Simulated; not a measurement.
# CaGe2Pd2: one candidate structure, part 2 of 4

Aim: relax CaGe2Pd2 from this start, Y2AlSi2 type (Immm, No. 71), and see where it ends.

DFT PBE, scalar-relativistic, plane waves, PAW. Earlier steps stand in the parts before.

**3. Coarse relaxation**

input.yaml reads:

```yaml
crystal:
  lattice:
    - [-1.988051739, 2.8215608385, 4.2524672137]
    - [1.988051739, -2.8215608385, 4.2524672137]
    - [1.988051739, 2.8215608385, -4.2524672137]
  atoms:
    - { symbol: Ca, position: [0.0, 0.0, 0.0] }
    - { symbol: Ge, position: [0.28855, 0.78855, 0.5] }
    - { symbol: Ge, position: [0.71145, 0.21145, 0.5] }
    - { symbol: Pd, position: [0.7102, 0.5, 0.2102] }
    - { symbol: Pd, position: [0.2898, 0.5, 0.7898] }
basis:
  ecutwfc: 420
kpoints:
  mp_grid: { grid: [6, 6, 6] }
hamiltonian:
  xc: pbe
scf:
  occupations: { method: gaussian, width: 0.1 }
  lower_state_search: "off"
output:
  forces: true
  stress: true
  eigenvalues: true
relax:
  adjacent_minimum: "off"
  f_tol: 0.04
  max_steps: 70
  cell: { stress_tol: 0.4 }
```

The run is started by

```sh
$ dft run input.yaml --threads 1 --pin off --max-ram 2560MiB --backend cpu --events-out ev --progress --plain --runs-dir out
```

Standard output:

```text
Warning: RAYON_NUM_THREADS=1 ignored (pool sized by the plan → 1); use --threads N
Engine: dft, aarch64-unknown-linux-gnu
Pseudopotentials: kind: paw
Pseudopotential: Ca, paw, valence charge 10, recommended cutoff 420 eV (normal), Ca.paw
Pseudopotential: Ge, paw, valence charge 14, recommended cutoff 420 eV (normal), Ge.paw
Pseudopotential: Pd, paw, valence charge 18, recommended cutoff 420 eV (normal), Pd.paw
Functional definition: PBE
  parameter kappa = 0.804
  parameter beta = 0.06672455060314922
  exchange = pbe_x(kappa = kappa, mu = beta*pi^2/3)
  correlation = pbe_c(beta = beta)
Crystal: 5 atoms, lattice volume = 95.415 Å³
Basis set: ecut = 420 eV, 1861 PW (Γ), exchange–correlation on 80×80×80 points (8 copies of the dense FFT grid, shifted against one another)
Bands: 45, of which v1, the nominal top of the filled ones, is band 37 counted from 1 (36 counted from 0)
Symmetry: 8 space group operations
Space group: Immm (ITA 71), of the structure as read, at distance tolerance 4.6e-5 Å
k-points: 46 of 216
Non-local potential: Ca, projectors of the file, l = 0: 3, l = 1: 2, l = 2: 2
Non-local potential: Ge, projectors of the file, l = 0: 2, l = 1: 2, l = 2: 3, l = 3: 1
Non-local potential: Pd, projectors of the file, l = 0: 2, l = 1: 2, l = 2: 2, l = 3: 1
PAW form: soft (Blöchl's): semilocal exchange-correlation on the pseudo side does not see the compensation charge
PAW one-centre angular grid: Ca, 110 points (default); XC on 64 Gauss nodes
PAW one-centre angular grid: Ge, 590 points (default); XC on 64 Gauss nodes
PAW one-centre angular grid: Pd, 590 points (default); XC on 64 Gauss nodes
Initial density: superposition of atomic densities (neutral atoms: chi_scale 0, normalization atom), corrected by the library's trained network
Initial wavefunctions: pseudopotential atomic-orbital guess
Functional: x = pbe(κ = 0.804, μ = 0.2195149727645171), c = pbe(β = 0.06672455060314922)
SCF iter   1: F=—  HF=-24352.792597 eV  |F-HF|=—  |Δ(HF+E_count)|=         —  Δρ=3.89e-3  dr2=1.76e-2  ethr=1.77e-3  ⟨swp⟩=6.9  Hψ=8253  notcnv=0  defer=1
preconditioner: auto → Kerker (q_TF=auto, 2.615 Å⁻¹)  [metal: Δε(μ)=0.006 eV  Ē_g=16.180 eV  σ=0.100 eV  W_gap=0.03  n_scr=28 (ndim 8)  ℏωp=28.4 eV  f_vac=0.000  D(μ)=2.74/eV (n_scr^D=16)]
SCF iter   2: F=—  HF=-24352.793392 eV  |F-HF|=—  |Δ(HF+E_count)|=   7.95e-4  Δρ=1.55e-3  dr2=1.32e-3  ethr=2.38e-5  ⟨swp⟩=1.9  Hψ=2793  notcnv=0  defer=1
SCF iter   3: F=—  HF=-24352.793421 eV  |F-HF|=—  |Δ(HF+E_count)|=   2.87e-5  Δρ=7.74e-4  dr2=4.46e-4  ethr=1.79e-6  ⟨swp⟩=2.0  Hψ=2864  notcnv=0  defer=1
SCF iter   4: F=—  HF=-24352.793447 eV  |F-HF|=—  |Δ(HF+E_count)|=   2.66e-5  Δρ=1.58e-4  dr2=3.79e-5  ethr=6.03e-7  ⟨swp⟩=2.0  Hψ=2628  notcnv=0  defer=1
SCF iter   5: F=—  HF=-24352.793439 eV  |F-HF|=—  |Δ(HF+E_count)|=   8.49e-6  Δρ=5.96e-5  dr2=4.38e-6  ethr=5.12e-8  ⟨swp⟩=2.0  Hψ=3225  notcnv=0  defer=1
SCF iter   6: F=—  HF=-24352.793437 eV  |F-HF|=—  |Δ(HF+E_count)|=   1.96e-6  Δρ=2.94e-5  dr2=1.06e-6  ethr=5.92e-9  ⟨swp⟩=2.0  Hψ=3226  notcnv=0  defer=1
SCF iter   7: F=—  HF=-24352.793437 eV  |F-HF|=—  |Δ(HF+E_count)|=   7.31e-8  Δρ=9.71e-6  dr2=1.46e-7  ethr=1.44e-9  ⟨swp⟩=2.0  Hψ=3097  notcnv=0  defer=1
SCF iter   8: F=-24352.793437 eV  HF=-24352.793437 eV  |F-HF|=1.94e-9  |Δ(HF+E_count)|=   8.43e-9  Δρ=2.67e-6  dr2=9.87e-9  ethr=1.35e-10  ⟨swp⟩=7.9  Hψ=7546  notcnv=0
SCF 1 converged in 8 iterations: F = -24352.793437 eV  dr2 = 9.87e-9
relax step   1: F+E_penalty+E_count = -24352.79343674 eV  Δ(F+E_penalty+E_count) = +0.000e0 eV  max|allowed force component| = 1.631e0 eV/Å  Δτ_max = 0.0000 Å  P = +5.919 GPa  Ω = 95.415 Å³  (8 SCF iters, dr2 threshold 1.00e-7 eV, accepted)
Crystal: 5 atoms, lattice volume = 98.464 Å³
Basis set: ecut = 420 eV, 1899 PW (Γ), exchange–correlation on 80×80×80 points (8 copies of the dense FFT grid, shifted against one another)
Initial density: handed on by an earlier stage of this run
Initial wavefunctions: those handed on with the density
iter 1 solved again at ethr=2.49e-4 eV; its pass at ethr=3.10e-3 eV (dr2=1.84e-1 eV) is discarded
SCF iter   1: F=—  HF=-24353.631304 eV  |F-HF|=—  |Δ(HF+E_count)|=         —  Δρ=1.04e-2  dr2=1.85e-1  ethr=2.49e-4  ⟨swp⟩=1.0  Hψ=10696  notcnv=0
preconditioner: auto → Kerker (q_TF=auto, 2.601 Å⁻¹)  [metal: Δε(μ)=0.015 eV  Ē_g=16.102 eV  σ=0.100 eV  W_gap=0.08  n_scr=28 (ndim 8)  ℏωp=28.0 eV  f_vac=0.000  D(μ)=2.40/eV (n_scr^D=14)]
SCF iter   2: F=—  HF=-24353.599512 eV  |F-HF|=—  |Δ(HF+E_count)|=   3.18e-2  Δρ=6.04e-3  dr2=6.91e-2  ethr=2.49e-4  ⟨swp⟩=2.0  Hψ=2306  notcnv=0
SCF iter   3: F=—  HF=-24353.583235 eV  |F-HF|=—  |Δ(HF+E_count)|=   1.63e-2  Δρ=1.08e-3  dr2=1.25e-3  ethr=9.34e-5  ⟨swp⟩=2.0  Hψ=3079  notcnv=0  defer=1
SCF iter   4: F=—  HF=-24353.583031 eV  |F-HF|=—  |Δ(HF+E_count)|=   2.03e-4  Δρ=4.21e-4  dr2=3.14e-4  ethr=1.69e-6  ⟨swp⟩=2.2  Hψ=3127  notcnv=0  defer=1
SCF iter   5: F=—  HF=-24353.582979 eV  |F-HF|=—  |Δ(HF+E_count)|=   5.25e-5  Δρ=1.80e-4  dr2=5.90e-5  ethr=4.24e-7  ⟨swp⟩=2.1  Hψ=3336  notcnv=0  defer=1
SCF iter   6: F=—  HF=-24353.582970 eV  |F-HF|=—  |Δ(HF+E_count)|=   9.19e-6  Δρ=9.14e-5  dr2=6.99e-6  ethr=7.98e-8  ⟨swp⟩=2.0  Hψ=3359  notcnv=0  defer=1
SCF iter   7: F=—  HF=-24353.582961 eV  |F-HF|=—  |Δ(HF+E_count)|=   8.33e-6  Δρ=3.31e-5  dr2=1.46e-6  ethr=9.44e-9  ⟨swp⟩=2.0  Hψ=3342  notcnv=0  defer=1
SCF iter   8: F=-24353.582961 eV  HF=-24353.582961 eV  |F-HF|=6.25e-9  |Δ(HF+E_count)|=   1.07e-8  Δρ=1.05e-5  dr2=1.07e-7  ethr=6.76e-10  ⟨swp⟩=5.3  Hψ=7375  notcnv=0
SCF 2 converged in 8 iterations: F = -24353.582961 eV  dr2 = 1.07e-7
relax step   2: F+E_penalty+E_count = -24353.58296137 eV  Δ(F+E_penalty+E_count) = -7.895e-1 eV  max|allowed force component| = 2.597e-1 eV/Å  Δτ_max = 0.0851 Å  P = -0.017 GPa  Ω = 98.464 Å³  energy of the carried Pulay correction = -7.189e-4 eV  (8 SCF iters, dr2 threshold 5.00e-7 eV, accepted)
Crystal: 5 atoms, lattice volume = 96.477 Å³
Basis set: ecut = 420 eV, 1895 PW (Γ), exchange–correlation on 80×80×80 points (8 copies of the dense FFT grid, shifted against one another)
iter 1 solved again at ethr=1.22e-4 eV; its pass at ethr=3.10e-3 eV (dr2=9.01e-2 eV) is discarded
SCF iter   1: F=—  HF=-24354.027653 eV  |F-HF|=—  |Δ(HF+E_count)|=         —  Δρ=7.80e-3  dr2=8.95e-2  ethr=1.22e-4  ⟨swp⟩=1.0  Hψ=10302  notcnv=0
preconditioner: auto → Kerker (q_TF=auto, 2.610 Å⁻¹)  [metal: Δε(μ)=0.092 eV  Ē_g=16.091 eV  σ=0.100 eV  W_gap=0.43  n_scr=24 (ndim 8)  ℏωp=28.3 eV  f_vac=0.000  D(μ)=2.50/eV (n_scr^D=16)]
SCF iter   2: F=—  HF=-24354.016377 eV  |F-HF|=—  |Δ(HF+E_count)|=   1.13e-2  Δρ=3.88e-3  dr2=2.54e-2  ethr=1.21e-4  ⟨swp⟩=1.0  Hψ=2070  notcnv=0
SCF iter   3: F=—  HF=-24354.011514 eV  |F-HF|=—  |Δ(HF+E_count)|=   4.86e-3  Δρ=9.44e-4  dr2=2.08e-3  ethr=3.43e-5  ⟨swp⟩=1.5  Hψ=2147  notcnv=0
SCF iter   4: F=—  HF=-24354.011182 eV  |F-HF|=—  |Δ(HF+E_count)|=   3.32e-4  Δρ=2.79e-4  dr2=9.37e-5  ethr=2.81e-6  ⟨swp⟩=2.0  Hψ=2663  notcnv=0
SCF iter   5: F=—  HF=-24354.011174 eV  |F-HF|=—  |Δ(HF+E_count)|=   7.76e-6  Δρ=9.00e-5  dr2=1.12e-5  ethr=1.27e-7  ⟨swp⟩=2.0  Hψ=3266  notcnv=0
SCF iter   6: F=—  HF=-24354.011175 eV  |F-HF|=—  |Δ(HF+E_count)|=   1.13e-6  Δρ=4.95e-5  dr2=2.38e-6  ethr=1.51e-8  ⟨swp⟩=2.0  Hψ=3360  notcnv=0
SCF iter   7: F=-24354.011173 eV  HF=-24354.011173 eV  |F-HF|=6.09e-8  |Δ(HF+E_count)|=   1.96e-6  Δρ=1.88e-5  dr2=4.52e-7  ethr=6.76e-10  ⟨swp⟩=3.1  Hψ=7574  notcnv=0
SCF 3 converged in 7 iterations: F = -24354.011173 eV  dr2 = 4.52e-7
relax step   3: F+E_penalty+E_count = -24354.01117301 eV  Δ(F+E_penalty+E_count) = -4.282e-1 eV  max|allowed force component| = 2.651e-1 eV/Å  Δτ_max = 0.0409 Å  P = -0.215 GPa  Ω = 96.477 Å³  energy of the carried Pulay correction = -2.530e-4 eV  (7 SCF iters, dr2 threshold 5.00e-7 eV, accepted)
[... from here on, the SCF cycles and remarks between the steps are left out ...]
relax step   4: F+E_penalty+E_count = -24354.41019539 eV  Δ(F+E_penalty+E_count) = -3.990e-1 eV  max|allowed force component| = 2.673e-1 eV/Å  Δτ_max = 0.0401 Å  P = +0.009 GPa  Ω = 94.214 Å³  energy of the carried Pulay correction = +2.897e-4 eV  (7 SCF iters, dr2 threshold 5.00e-7 eV, accepted)
relax step   5: F+E_penalty+E_count = -24354.74494321 eV  Δ(F+E_penalty+E_count) = -3.347e-1 eV  max|allowed force component| = 8.915e-2 eV/Å  Δτ_max = 0.0479 Å  P = +0.882 GPa  Ω = 91.806 Å³  energy of the carried Pulay correction = +8.816e-4 eV  (7 SCF iters, dr2 threshold 5.00e-7 eV, accepted)
relax step   6: F+E_penalty+E_count = -24354.91358617 eV  Δ(F+E_penalty+E_count) = -1.686e-1 eV  max|allowed force component| = 1.098e-1 eV/Å  Δτ_max = 0.0283 Å  P = -1.499 GPa  Ω = 93.101 Å³  energy of the carried Pulay correction = +5.613e-4 eV  (7 SCF iters, dr2 threshold 5.00e-7 eV, accepted)
relax step   7: F+E_penalty+E_count = -24354.85579982 eV  Δ(F+E_penalty+E_count) = +5.779e-2 eV  max|allowed force component| = 4.532e-1 eV/Å  Δτ_max = 0.0282 Å  P = +4.380 GPa  Ω = 88.295 Å³  energy of the carried Pulay correction = +1.772e-3 eV  (7 SCF iters, dr2 threshold 5.00e-7 eV, rejected (line search))
relax step   8: F+E_penalty+E_count = -24354.92418016 eV  Δ(F+E_penalty+E_count) = -1.059e-2 eV  max|allowed force component| = 2.827e-2 eV/Å  Δτ_max = 0.0027 Å  P = -0.140 GPa  Ω = 91.787 Å³  energy of the carried Pulay correction = +8.862e-4 eV  (9 SCF iters, accepted)
relax step   9: F+E_penalty+E_count = -24354.98032965 eV  Δ(F+E_penalty+E_count) = -5.615e-2 eV  max|allowed force component| = 3.339e-2 eV/Å  Δτ_max = 0.0000 Å  P = +1.014 GPa  Ω = 91.787 Å³  stress off target by 2.68e0 GPa  SCF on the basis re-selected at this cell (its energy is not comparable with the rows above)  (7 SCF iters)
relax step  10: F+E_penalty+E_count = -24355.00090752 eV  Δ(F+E_penalty+E_count) = -2.058e-2 eV  max|allowed force component| = 3.665e-2 eV/Å  Δτ_max = 0.0129 Å  P = +0.346 GPa  Ω = 92.731 Å³  energy of the carried Pulay correction = -1.945e-4 eV  (6 SCF iters, dr2 threshold 5.00e-7 eV, accepted)
relax step  11: F+E_penalty+E_count = -24355.00901458 eV  Δ(F+E_penalty+E_count) = -8.107e-3 eV  max|allowed force component| = 5.183e-2 eV/Å  Δτ_max = 0.0136 Å  P = -0.144 GPa  Ω = 93.549 Å³  energy of the carried Pulay correction = -3.698e-4 eV  (7 SCF iters, dr2 threshold 5.00e-7 eV, accepted)
relax step  12: F+E_penalty+E_count = -24355.01344924 eV  Δ(F+E_penalty+E_count) = -4.435e-3 eV  max|allowed force component| = 2.096e-2 eV/Å  Δτ_max = 0.0187 Å  P = -0.276 GPa  Ω = 93.968 Å³  energy of the carried Pulay correction = -4.600e-4 eV  (6 SCF iters, dr2 threshold 5.00e-7 eV, accepted)
relax step  13: F+E_penalty+E_count = -24355.01475047 eV  Δ(F+E_penalty+E_count) = -1.301e-3 eV  max|allowed force component| = 7.302e-3 eV/Å  Δτ_max = 0.0054 Å  P = -0.038 GPa  Ω = 93.688 Å³  energy of the carried Pulay correction = -4.011e-4 eV  (6 SCF iters, dr2 threshold 5.00e-7 eV, accepted)
iter 1 solved again at ethr=1.51e-6 eV; its pass at ethr=3.10e-3 eV (dr2=1.12e-3 eV) is discarded
SCF iter   1: F=—  HF=-24355.010845 eV  |F-HF|=—  |Δ(HF+E_count)|=         —  Δρ=9.11e-4  dr2=1.77e-5  ethr=1.51e-6  ⟨swp⟩=3.0  Hψ=12536  notcnv=0
preconditioner: auto → Resta (q_TF=auto, 2.623 Å⁻¹)  ε∞=4.1  [insulator: Δε(μ)=0.203 eV  Ē_g=16.268 eV  σ=0.100 eV  W_gap=0.74  n_scr=26 (ndim 8)  ℏωp=28.7 eV  f_vac=0.000  D(μ)=0.67/eV (n_scr^D=0)  ε∞_Penn≈4.1]
SCF iter   2: F=—  HF=-24355.014089 eV  |F-HF|=—  |Δ(HF+E_count)|=   3.24e-3  Δρ=4.61e-4  dr2=4.37e-6  ethr=2.40e-8  ⟨swp⟩=2.0  Hψ=2907  notcnv=0
SCF iter   3: F=—  HF=-24355.015183 eV  |F-HF|=—  |Δ(HF+E_count)|=   1.09e-3  Δρ=3.04e-5  dr2=1.46e-7  ethr=5.90e-9  ⟨swp⟩=2.0  Hψ=2643  notcnv=0
SCF iter   4: F=—  HF=-24355.015187 eV  |F-HF|=—  |Δ(HF+E_count)|=   3.75e-6  Δρ=2.77e-6  dr2=3.12e-9  ethr=1.98e-10  ⟨swp⟩=2.0  Hψ=3651  notcnv=0
iter 5 did not close the SCF: its close was put off for the readings that it lacked (scf_convergence_deferred on its scf_iter line)
SCF iter   5: F=-24355.015187 eV  HF=-24355.015187 eV  |F-HF|=2.58e-10  |Δ(HF+E_count)|=   1.52e-8  Δρ=7.59e-7  dr2=4.56e-10  ethr=4.21e-12  ⟨swp⟩=2.0  Hψ=3359  notcnv=0
SCF iter   6: F=-24355.015187 eV  HF=-24355.015187 eV  |F-HF|=3.64e-12  |Δ(HF+E_count)|=  4.29e-10  Δρ=3.38e-7  dr2=1.52e-10  ethr=1.00e-12  ⟨swp⟩=2.0  Hψ=5686  notcnv=0
SCF 14 converged in 6 iterations: F = -24355.015187 eV  dr2 = 1.52e-10
relax step  14: F+E_penalty+E_count = -24355.01518705 eV  Δ(F+E_penalty+E_count) = -4.366e-4 eV  max|allowed force component| = 7.371e-3 eV/Å  Δτ_max = 0.0000 Å  P = -0.032 GPa  Ω = 93.688 Å³  stress off target by 6.68e-2 GPa  SCF on the basis re-selected at this cell (its energy is not comparable with the rows above)  (6 SCF iters)
basis re-selected at this cell: Δ(F+E_penalty+E_count) = -4.366e-4 eV, ΔP = +0.007 GPa vs the last step (what re-selecting the basis moved, of the pressure what is left beyond the Pulay correction that the steps carried, after the strain that the cell walked since its last selection, with what the two solves' SCF thresholds leave and, on support functions, any second-order correction that the steps lacked; it is no measure of the basis error at this ecutwfc). This SCF's stress stands 6.68e-2 GPa from its target on what of the cell is left free (relax.cell.stress_tol is 4.00e-1 GPa) and its largest allowed force component is 7.37e-3 eV/Å (relax.f_tol is 4.00e-2 eV/Å): within both
SCF converged after 6 iterations
Free energy (F): -24355.015187 eV
Harris-Foulkes:  -24355.015187 eV  (|F-HF|=3.64e-12)
Internal energy: -24355.011851 eV  (E = F + TS)
E sigma→0 (E₀):  -24355.013519 eV
Entropy (-TS):   -0.003336 eV (-0.667 meV/atom)
Fermi energy:    13.310575 eV
--- Per-component energies (eV) ---
  E_band       = -779.298467
  E_kinetic    = 1531.879386
  E_local      = -9629.731758  (includes V_loc(G=0)·N_el)
  E_nonlocal   = 1333.514761
  E_hartree    = 4029.239314
  E_xc         = -626.886942
  E_vxc        = -725.142540  (∫ρ·V_xc dr)
  E_paw        = -12398.280468  (= ΣΔE_a)
  E_vpaw       = -1348.298520  (= ΣTr[D̂ρ^β])
  E_aug_tail   = 0.001038  (compensation charges beyond the density's cutoff)
  E_ewald      = -8594.747182
  E_smearing   = -0.003336  (= −TS)
  E_closure    = 0.000000  (closes the sum)
  Σ components = -24355.015187   (vs F -24355.015187, Δ=0.00e0)
--- Forces (eV/Å), atoms counted from 1 ---
  atom   1  Ca     0.00000000     0.00000000     0.00000000
  atom   2  Ge     0.00000000     0.00000000     0.00111184
  atom   3  Ge     0.00000000     0.00000000    -0.00111184
  atom   4  Pd     0.00000000     0.00737138     0.00000000
  atom   5  Pd     0.00000000    -0.00737138     0.00000000
  max |Σ_I F_I| component: 0.00e0 eV/Å
--- Stress (GPa, compression-positive) ---
       -0.048331       0.000000       0.000000
        0.000000      -0.066850       0.000000
        0.000000       0.000000       0.020306
  P = ⅓ Tr σ = -0.0316 GPa (-0.316 kbar)
--- Band table (eV; the first three rows and the last of 46) ---
  k-point 0: bands = ["-71.2251", "-71.2135", "-37.0597", "-37.0132", "-37.0020", "-36.9307", "-36.9198", "-36.9184", "-27.4983", "-11.6165", "-11.5485", "-11.5126", "-11.5034", "-11.5033", "-11.4999", "-11.4827", "-11.4472", "-11.4104", "-11.3500", "-8.5796", "-8.5654", "-8.5617", "2.2446", "5.9380", "8.3004", "8.9160", "8.9306", "9.5359", "9.5684", "10.2985", "10.9251", "10.9965", "11.3359", "11.4861", "11.5247", "12.0103", "14.1910", "14.2799", "14.7766", "14.8935", "14.9176", "16.3622", "16.8412", "17.1954", "17.9556"]
  k-point 1: bands = ["-71.2248", "-71.2137", "-37.0555", "-37.0130", "-37.0022", "-36.9305", "-36.9241", "-36.9187", "-27.4981", "-11.6164", "-11.5481", "-11.5121", "-11.5026", "-11.5026", "-11.5005", "-11.4838", "-11.4475", "-11.4104", "-11.3503", "-8.5846", "-8.5665", "-8.5631", "2.4432", "5.8361", "8.2339", "8.9763", "9.0649", "9.4060", "9.7706", "10.0807", "10.8561", "10.9157", "11.1744", "11.4050", "11.6720", "12.0775", "12.3470", "13.7889", "14.6531", "15.3986", "15.9600", "17.0392", "17.4883", "17.5908", "17.9941"]
  k-point 2: bands = ["-71.2243", "-71.2142", "-37.0463", "-37.0126", "-37.0026", "-36.9335", "-36.9300", "-36.9194", "-27.4975", "-11.6161", "-11.5471", "-11.5108", "-11.5030", "-11.5012", "-11.4998", "-11.4860", "-11.4481", "-11.4103", "-11.3510", "-8.5952", "-8.5674", "-8.5659", "2.8968", "5.6542", "8.0991", "8.9319", "9.3615", "9.5372", "9.8779", "9.9157", "10.5342", "10.6151", "10.6970", "10.7306", "11.2423", "11.8223", "12.7693", "12.9551", "15.2470", "15.8205", "16.5719", "16.9591", "17.4319", "17.9191", "18.6001"]
  k-point 45: bands = ["-71.2250", "-71.2136", "-37.0601", "-37.0155", "-36.9999", "-36.9318", "-36.9197", "-36.9172", "-27.4976", "-11.6159", "-11.5482", "-11.5102", "-11.5019", "-11.4999", "-11.4952", "-11.4916", "-11.4477", "-11.4102", "-11.3532", "-8.5855", "-8.5771", "-8.5769", "3.4331", "5.3920", "7.6762", "8.4021", "9.4964", "9.7186", "10.1900", "10.2314", "10.5238", "10.6003", "10.6301", "10.6665", "10.7444", "10.9703", "12.7936", "13.9496", "14.2037", "15.1958", "16.5028", "17.6800", "18.1753", "18.9276", "19.2526"]
--- Relaxed structure (12 steps of the walk, 11 accepted, 2 SCFs on fresh bases) ---
  F+E_penalty+E_count = -24355.01518705 eV   max|allowed force component| = 7.371e-3 eV/Å   (the final SCF, on the basis selected at the relaxed cell)
  cell:  # Å, volume = 93.6876 Å³
    - [-2.4536938802750994, 2.9786566240672094, 3.2046541193254034]
    - [2.4536938802750994, -2.9786566240672094, 3.2046541193254034]
    - [2.4536938802750994, 2.9786566240672094, -3.2046541193254034]
  atoms:
    - { symbol: Ca, position: [6.235533364224325e-19, 3.161483972294464e-19, 3.07404939192986e-19] }
    - { symbol: Ge, position: [0.310513271130818, 0.810513271130818, 0.5] }
    - { symbol: Ge, position: [0.689486728869182, 0.18948672886918205, 0.49999999999999994] }
    - { symbol: Pd, position: [0.72846967126511, 0.49999999999999983, 0.22846967126511003] }
    - { symbol: Pd, position: [0.2715303287348899, 0.5, 0.7715303287348898] }
```

Run time: 3 min. Hardware: 1 thread of Arm Neoverse V1, shared host; peak memory 0.48 GiB.

The steps of the relaxation:

```
step  E - E(step 1) (eV/cell)  largest force component (eV/Å)  pressure (GPa)  volume (Å³)
   1                   0.0000                          1.6309            5.92        95.42
   2                  -0.7895                          0.2597           -0.02        98.46
   3                  -1.2177                          0.2651           -0.21        96.48
   4                  -1.6168                          0.2673            0.01        94.21
   5                  -1.9515                          0.0891            0.88        91.81
   6                  -2.1201                          0.1098           -1.50        93.10
   7                  -2.0624                          0.4532            4.38        88.30
   8                  -2.1307                          0.0283           -0.14        91.79
   9                  -2.1869                          0.0334            1.01        91.79
  10                  -2.2075                          0.0367            0.35        92.73
  11                  -2.2156                          0.0518           -0.14        93.55
  12                  -2.2200                          0.0210           -0.28        93.97
  13                  -2.2213                          0.0073           -0.04        93.69
  14                  -2.2218                          0.0074           -0.03        93.69
```

Step 1 is the start. Steps 9, 14 each repeat the geometry before them on a plane-wave basis chosen anew, so the energy can jump there without any move. Step 7 was tried and not accepted.

Lengths and angles in the start's conventional setting:

|  | before | after | change |
| --- | --- | --- | --- |
| a (Å) | 3.976 | 4.907 | +23.4 % |
| b (Å) | 5.643 | 5.957 | +5.6 % |
| c (Å) | 8.505 | 6.409 | -24.6 % |
| volume (Å³/atom) | 19.08 | 18.74 | -1.8 % |
| shortest distance (Å) | 2.372 | 2.429 | +2.4 % |
| space group (0.01 Å) | Immm | Immm | same |

The run keeps the 8 symmetry operations of the start, so it could not have lowered the symmetry.

(Continued in part 3 of 4.)
